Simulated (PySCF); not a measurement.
# GeH2Cl (SMILES [Cl][GeH2]) at 5 levels

Aim: a comparison of 5 runs (UMP2/STO-3G, UCCSDT/STO-3G, UCISD/STO-3G, UCCSD(T)/STO-3G, FCI/STO-3G) of GeH2Cl. The job is set up through a Python script.

Program for the calculation: PySCF 2.14.0.

7 further runs of the same task are left out: 7 set aside as unsound or not needed.

### Step 1. The molecule

GeH2Cl: 4 atoms, total charge 0, spin state doublet. As SMILES, `[Cl][GeH2]`. The Ge2–H3 distance was set to 1.855 Å, away from the relaxed value.

Bond lengths: Cl1–Ge2 2.156 Å, Ge2–H4 1.546 Å. Angles: Cl1–Ge2–H4 106.8°. A long bond or contact: Ge2–H3 1.855 Å.

### Step 2. A single-point energy at UMP2/STO-3G (run 1)

The input, run.py:

```python
from pyscf import gto, scf, mp

molecule = gto.Mole()
molecule.atom = '''
Cl      -1.556099       0.163044       1.268052
Ge       0.113501      -0.593256       0.132952
H        0.072700       0.259600      -1.514200
H        1.390201      -0.255856       0.936852
'''
molecule.verbose = 3
molecule.spin = 1
molecule.max_memory = 1860
molecule.basis = 'sto-3g'
molecule.build()

mf = scf.UHF(molecule)
mf.conv_tol = 1e-10
mf.kernel()
if not mf.converged:
    mf = mf.newton().run(mf.mo_coeff, mf.mo_occ)

pt = mp.MP2(mf, frozen=14).run()
energy = pt.e_tot
print('Final energy', energy)
```

On the command line:

```
$ OMP_NUM_THREADS=1 python run.py
```

The program printed:

```text
converged SCF energy = -2507.46248921804  <S^2> = 0.75290204  2S+1 = 2.0028999
E(UMP2) = -2507.50077871648  E_corr = -0.0382894984377975
E(SCS-UMP2) = -2507.50681012183  E_corr = -0.044320903783568
Final energy -2507.50077871648
```

It took 0.8 s on 1 thread of Arm Neoverse V1, shared host; peak memory 0.12 GiB.

### Step 3. The energy at UCCSDT/STO-3G (run 2)

The input, run.py:

```python
from pyscf import gto, scf, cc

mol = gto.Mole()
mol.atom = [
    ('Cl', (-1.556099, 0.163044, 1.268052)),
    ('Ge', (0.113501, -0.593256, 0.132952)),
    ('H', (0.072700, 0.259600, -1.514200)),
    ('H', (1.390201, -0.255856, 0.936852)),
]
mol.verbose = 3
mol.basis = 'sto-3g'
mol.spin = 1
mol.max_memory = 1860
mol.build()

mf = scf.UHF(mol)
mf.conv_tol = 1e-10
mf.kernel()
if not mf.converged:
    mf = mf.newton().run(mf.mo_coeff, mf.mo_occ)

mycc = cc.CCSDT(mf, frozen=14)
mycc.kernel()
e_final = mycc.e_tot
print('E(%s) = %.9f' % ('CCSDT', e_final))
```

On the command line:

```
$ OMP_NUM_THREADS=1 python run.py
```

The program printed:

```text
converged SCF energy = -2507.46248921804  <S^2> = 0.75290204  2S+1 = 2.0028999
_make_eris_incore_UCCSDT

WARN: A large `blksize_v_aaa` is being used, which may cause large memory consumption
      for storing contraction intermediates. If memory is sufficient, consider using
      `pyscf.cc.uccsdt_highm.UCCSDT` instead.

WARN: A large `blksize_v_aab` is being used, which may cause large memory consumption
      for storing contraction intermediates. If memory is sufficient, consider using
      `pyscf.cc.uccsdt_highm.UCCSDT` instead.

UCCSDT converged
E(UCCSDT) = -2507.523097882105   E_corr = -0.06060866406246308
E_corr(same-spin) = -0.002394085041981
E_corr(oppo-spin) = -0.0582145790204821
E(CCSDT) = -2507.523097882
```

It took 3.3 s on 1 thread of Arm Neoverse V1, shared host; peak memory 0.11 GiB.

Runs 3 to 4 aren't shown in full; the table further down has their settings and results.

### Step 4. The energy at FCI/STO-3G (run 5)

The input, calc.py:

```python
from pyscf import gto, mcscf

mol = gto.M(
    atom='''
Cl    -2.940601     0.308109     2.396271
Ge     0.214486    -1.121091     0.251243
H      0.137383     0.490573    -2.861423
H      2.627099    -0.483498     1.770394
''',
    verbose=3,
    charge=0,
    spin=1,
    max_memory=1860,
    unit='bohr',
    basis='sto-3g',
)

mf = mol.ROHF()
mf.conv_tol = 1e-10
mf.kernel()
if not mf.converged:
    mf = mf.newton().run(mf.mo_coeff, mf.mo_occ)

cas = mcscf.CASCI(mf, mf.mo_coeff.shape[-1] - 14, (mol.nelec[0] - 14, mol.nelec[1] - 14))  # full CI above the frozen core
cas.fix_spin_(ss=0.75)
cas.kernel()
e_tot = cas.e_tot
print('E(%s) = %.9f' % ('FCI', e_tot))
```

On the command line:

```
$ OMP_NUM_THREADS=1 python calc.py
```

The program printed:

```text
converged SCF energy = -2507.46216875749
CASCI E = -2507.52311928869  E(CI) = -142.081901783061  S^2 = 0.7500000
E(FCI) = -2507.523119289
```

It took 24 s on 1 thread of Arm Neoverse V1, shared host; peak memory 0.24 GiB.

### Step 5. All runs side by side

| run | level | energy (Eh) | dipole moment (D) of the reference | HOMO energy (eV) | LUMO energy (eV) | wall time |
| --- | --- | --- | --- | --- | --- | --- |
| 1 | UMP2/STO-3G | -2507.500779 | 3.13 | -7.34 | 3.77 | 0.8 s |
| 2 | UCCSDT/STO-3G | -2507.523098 | 3.13 | -7.34 | 3.77 | 3.3 s |
| 3 | UCISD/STO-3G | -2507.520139 | 3.13 | -7.34 | 3.77 | 0.9 s |
| 4 | UCCSD(T)/STO-3G | -2507.522682 | 3.13 | -7.34 | 3.77 | 0.89 s |
| 5 | FCI/STO-3G | -2507.523119 | 3.14 | – | – | 24 s |

### Step 6. Summary of results

| quantity | value |
| --- | --- |
| run 5: total energy | -2507.52312 Eh |
| run 5: dipole moment (Hartree–Fock density) | 3.14 D |
| run 5: correlation energy (14 core orbitals frozen) | -61.0 mEh |

Against full CI in this basis: UMP2 +22.3 mEh; UCCSDT +0.0 mEh; UCISD +3.0 mEh; UCCSD(T) +0.4 mEh. In runs 1, 2, 3, 4, 5 the basis is minimal, so the values are rough. All runs together took 30 s, the longest 24 s.
